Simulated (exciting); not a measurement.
KRh: equation of state with PBE

KRh:

```
K Rh
1.0
     3.92662    0.00000    0.00000
     0.00000    3.92662    0.00000
     0.00000    0.00000    3.92662
K Rh
1 1
Cartesian
  0.0000 0.0000 0.0000
  1.9633 1.9633 1.9633
```

The cell was built by a generator and needn't be a form met in nature.

```
Program                                  : exciting (release sodium)
Task                                     : equation of state
Functional                               : PBE
Potentials or basis                      : all-electron LAPW+lo, shipped species files, valence relativity iora*
rgkmax                                   : 8.6
k mesh                                   : 7 × 7 × 7
Occupations                              : fermi-dirac, width 0.05 eV
Spin                                     : no spin polarisation
gmaxvr (cutoff of density and potential) : 14 1/bohr
lmaxapw (and lmaxmat)                    : 10
lmaxvr                                   : 8
nempty                                   : 14
Valence relativity                       : iora*
Muffin-tin radii                         : K 2.2, Rh 2.3 bohr
```

```json
{
  "Equilibrium volume": "outside the volumes run"
}
```

Energy against volume, from the lowest point:
```csv
volume (Å³/atom),energy (meV/atom)
28.455,0.00
29.666,22.14
30.271,34.59
30.876,47.74
31.482,61.52
32.087,75.43
```

Caveat: the minimum lies near or beyond the end of the volumes run.
